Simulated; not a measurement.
# Ca started on a Hf site and a Hf vacancy in baddeleyite HfO2, 95 atoms, charge +1

Aim: let the atoms about the defect relax, then find its formation energy, its levels in the gap and its spin by PBEsol and HSE06.

Method: density functional theory, PAW datasets, plane waves.

## (1) The starting cell

95 atoms (30 Hf, 1 Ca, 64 O); a = 10.192 Å, b = 10.353 Å, c = 10.541 Å, α = 90.00°, β = 99.61°, γ = 90.00°. All atoms were shaken off their sites by about 0.02 Å along each axis; atoms next to an added one may be pushed further to make room. Defect site 1: (0.639, 0.521, 0.604). Defect site 2: (0.861, 0.271, 0.646). Starting moments add up to 1 μB.

Plan of the steps: (2) PBEsol relaxation at the single k point (¼, ¼, ¼), on 1 × NVIDIA H100 80GB HBM3 with 5 threads of AMD EPYC 7R13; (3) HSE06 single point at the single k point (¼, ¼, ¼), on 1 × NVIDIA H100 80GB HBM3 with 5 threads of AMD EPYC 7R13.

## (2) Relaxing the atoms with PBEsol

in.yaml

```yaml
crystal:
  lattice:
    - [10.192033, 0.000000, -0.028122]
    - [0.000000, 10.353053, 0.000000]
    - [-1.730651, 0.000000, 10.398275]
  atoms:
    - { symbol: Hf, position: [0.140730, 0.019548, 0.103277] }
    - { symbol: Hf, position: [0.138806, 0.021978, 0.602110] }
    - { symbol: Hf, position: [0.138701, 0.519171, 0.102712] }
    - { symbol: Hf, position: [0.135278, 0.521580, 0.604366] }
    - { symbol: Hf, position: [0.637286, 0.022497, 0.104258] }
    - { symbol: Hf, position: [0.641652, 0.022867, 0.605804] }
    - { symbol: Hf, position: [0.637161, 0.522055, 0.106116] }
    - { symbol: Hf, position: [0.361189, 0.271364, 0.145797] }
    - { symbol: Hf, position: [0.362717, 0.270894, 0.645401] }
    - { symbol: Hf, position: [0.360685, 0.769839, 0.143879] }
    - { symbol: Hf, position: [0.362486, 0.773571, 0.644907] }
    - { symbol: Hf, position: [0.863187, 0.270913, 0.147023] }
    - { symbol: Hf, position: [0.861055, 0.769399, 0.147181] }
    - { symbol: Hf, position: [0.860637, 0.773520, 0.645122] }
    - { symbol: Hf, position: [0.362397, 0.475081, 0.398309] }
    - { symbol: Hf, position: [0.360843, 0.476149, 0.898488] }
    - { symbol: Hf, position: [0.361896, 0.980568, 0.394215] }
    - { symbol: Hf, position: [0.358634, 0.978273, 0.897503] }
    - { symbol: Hf, position: [0.861653, 0.482978, 0.395842] }
    - { symbol: Hf, position: [0.857462, 0.477837, 0.895446] }
    - { symbol: Hf, position: [0.862865, 0.978862, 0.395277] }
    - { symbol: Hf, position: [0.859121, 0.977564, 0.894647] }
    - { symbol: Hf, position: [0.140119, 0.230256, 0.352340] }
    - { symbol: Hf, position: [0.139193, 0.227139, 0.853258] }
    - { symbol: Hf, position: [0.139085, 0.731061, 0.352382] }
    - { symbol: Hf, position: [0.136845, 0.730189, 0.857418] }
    - { symbol: Hf, position: [0.640619, 0.227696, 0.354591] }
    - { symbol: Hf, position: [0.635460, 0.229261, 0.852826] }
    - { symbol: Hf, position: [0.637592, 0.728022, 0.351627] }
    - { symbol: Hf, position: [0.634735, 0.728118, 0.854420] }
    - { symbol: Ca, position: [0.639140, 0.518814, 0.606588], spin: 0.077 }
    - { symbol: O, position: [0.035375, 0.166758, 0.169688] }
    - { symbol: O, position: [0.037973, 0.169189, 0.670469], spin: 0.077 }
    - { symbol: O, position: [0.035076, 0.668520, 0.169351] }
    - { symbol: O, position: [0.037073, 0.667552, 0.665610] }
    - { symbol: O, position: [0.536161, 0.168952, 0.169990] }
    - { symbol: O, position: [0.537795, 0.165892, 0.668583] }
    - { symbol: O, position: [0.535263, 0.670799, 0.172506] }
    - { symbol: O, position: [0.534168, 0.670322, 0.667738], spin: 0.077 }
    - { symbol: O, position: [0.467978, 0.416830, 0.083631] }
    - { symbol: O, position: [0.462268, 0.417773, 0.580228], spin: 0.077 }
    - { symbol: O, position: [0.467098, 0.918518, 0.079272] }
    - { symbol: O, position: [0.466285, 0.917542, 0.579030] }
    - { symbol: O, position: [0.964479, 0.421229, 0.079036] }
    - { symbol: O, position: [0.966084, 0.418935, 0.578595], spin: 0.077 }
    - { symbol: O, position: [0.964738, 0.916619, 0.078635] }
    - { symbol: O, position: [0.963601, 0.919350, 0.577559] }
    - { symbol: O, position: [0.463572, 0.330776, 0.330406] }
    - { symbol: O, position: [0.466864, 0.329229, 0.827642] }
    - { symbol: O, position: [0.469870, 0.829181, 0.329672] }
    - { symbol: O, position: [0.464138, 0.830906, 0.831003] }
    - { symbol: O, position: [0.969020, 0.330740, 0.331686] }
    - { symbol: O, position: [0.959431, 0.331774, 0.828256], spin: 0.077 }
    - { symbol: O, position: [0.965126, 0.832326, 0.327287] }
    - { symbol: O, position: [0.964645, 0.831768, 0.828911] }
    - { symbol: O, position: [0.034655, 0.081309, 0.420533] }
    - { symbol: O, position: [0.035967, 0.078593, 0.919975] }
    - { symbol: O, position: [0.037267, 0.582833, 0.418699] }
    - { symbol: O, position: [0.035666, 0.581132, 0.920622] }
    - { symbol: O, position: [0.540275, 0.082679, 0.419653] }
    - { symbol: O, position: [0.532567, 0.082576, 0.921932] }
    - { symbol: O, position: [0.533243, 0.582817, 0.418063], spin: 0.077 }
    - { symbol: O, position: [0.536109, 0.577972, 0.920731] }
    - { symbol: O, position: [0.225877, 0.377520, 0.240116] }
    - { symbol: O, position: [0.223948, 0.376940, 0.738929] }
    - { symbol: O, position: [0.225624, 0.878064, 0.237426] }
    - { symbol: O, position: [0.226971, 0.880161, 0.737330] }
    - { symbol: O, position: [0.725803, 0.379577, 0.241261] }
    - { symbol: O, position: [0.722899, 0.377755, 0.740973], spin: 0.077 }
    - { symbol: O, position: [0.726185, 0.876507, 0.239704] }
    - { symbol: O, position: [0.723380, 0.877135, 0.737583] }
    - { symbol: O, position: [0.277770, 0.130462, 0.008950] }
    - { symbol: O, position: [0.274490, 0.129699, 0.507695] }
    - { symbol: O, position: [0.274662, 0.628487, 0.009438] }
    - { symbol: O, position: [0.273081, 0.632140, 0.504385] }
    - { symbol: O, position: [0.779733, 0.130766, 0.012340] }
    - { symbol: O, position: [0.776495, 0.127447, 0.510184], spin: 0.077 }
    - { symbol: O, position: [0.776294, 0.628268, 0.010746] }
    - { symbol: O, position: [0.774108, 0.631853, 0.506447], spin: 0.077 }
    - { symbol: O, position: [0.277181, 0.120049, 0.263236] }
    - { symbol: O, position: [0.277210, 0.123761, 0.760655] }
    - { symbol: O, position: [0.278458, 0.624167, 0.262830] }
    - { symbol: O, position: [0.279607, 0.623068, 0.762446] }
    - { symbol: O, position: [0.776235, 0.119149, 0.260354] }
    - { symbol: O, position: [0.773646, 0.124792, 0.761117], spin: 0.077 }
    - { symbol: O, position: [0.773663, 0.621456, 0.256928] }
    - { symbol: O, position: [0.775296, 0.622709, 0.758973], spin: 0.077 }
    - { symbol: O, position: [0.225769, 0.371276, 0.489839] }
    - { symbol: O, position: [0.228253, 0.369465, 0.986761] }
    - { symbol: O, position: [0.225611, 0.869565, 0.488124] }
    - { symbol: O, position: [0.223415, 0.869719, 0.991007] }
    - { symbol: O, position: [0.722945, 0.370395, 0.487400], spin: 0.077 }
    - { symbol: O, position: [0.721336, 0.368856, 0.991473] }
    - { symbol: O, position: [0.723678, 0.869986, 0.491931] }
    - { symbol: O, position: [0.724061, 0.869938, 0.991275] }
  symmetry: { detect: false }
kpoints:
  mp_grid: { grid: [1, 1, 1], shift: [0.25, 0.25, 0.25] }
hamiltonian:
  xc: pbesol
total_charge: 1
magnetization:
  spin_polarized: true
scf:
  occupations: { method: fermi_dirac, width: 0.01 }
relax:
  f_tol: 0.03
  max_steps: 80
  escape_saddle: false
  adjacent_minimum: "off"
output:
  forces: true
  eigenvalues: true
  populations: true
  charged_corrections: { epsilon: 18 }
```

Started as:

```bash
$ dft run in.yaml --threads 5 --pin off --max-ram 61750MiB --runs-dir r --events-out ev --progress --plain --backend cuda --devices 0, --max-vram 37GiB
```

After this run come: HSE06 single point.

What does the calculation give? Wanted: for each run, formation energy; host gap; top filled to lowest empty; moment.

As calculated:

```
             level           time  formation energy (eV)  host gap (eV)  top filled to lowest empty (eV)  moment (μB)
PBEsol, relaxation     42 s (GPU)                  24.13           3.96                             none         6.99
             HSE06  5.7 min (GPU)                  26.53           5.68                             0.30         7.00
```

| quantity | value |
| --- | --- |
| relaxation | 7 recorded steps, 2.45 eV gained |
| largest shift | 0.37 Å (O45) |
| largest local moment | +0.91 μB on O |

**What this shows.** Relaxation gains 2.45 eV, with shifts up to 0.37 Å (O45). The formation energy at E_F = VBM goes from 24.13 eV (PBEsol) to 26.53 eV (HSE06), as the host gap goes from 3.96 to 5.68 eV. The reservoirs are the elements' reference phases; where the defect changes the composition, the value depends on that choice. HSE06 puts 8 localised levels over 0.1 eV inside the gap, at 0.12 (filled), 0.42 (empty), 0.71 (empty), 0.93 (empty) eV (the lowest four), the tightest of them shared by about 3 atoms. Those within 0.2 eV of an edge lie within the error of lining up the edges. PBEsol leaves levels partly filled (a spacing under the smearing width does that too), while HSE06 opens a spacing of 0.30 eV. The host's edges were read at Γ, so band-like levels at this k point need not coincide with them. One k point and a cell of this size can leave errors of several tenths of an eV. The dielectric constant of 18 in the correction is an assumed value.
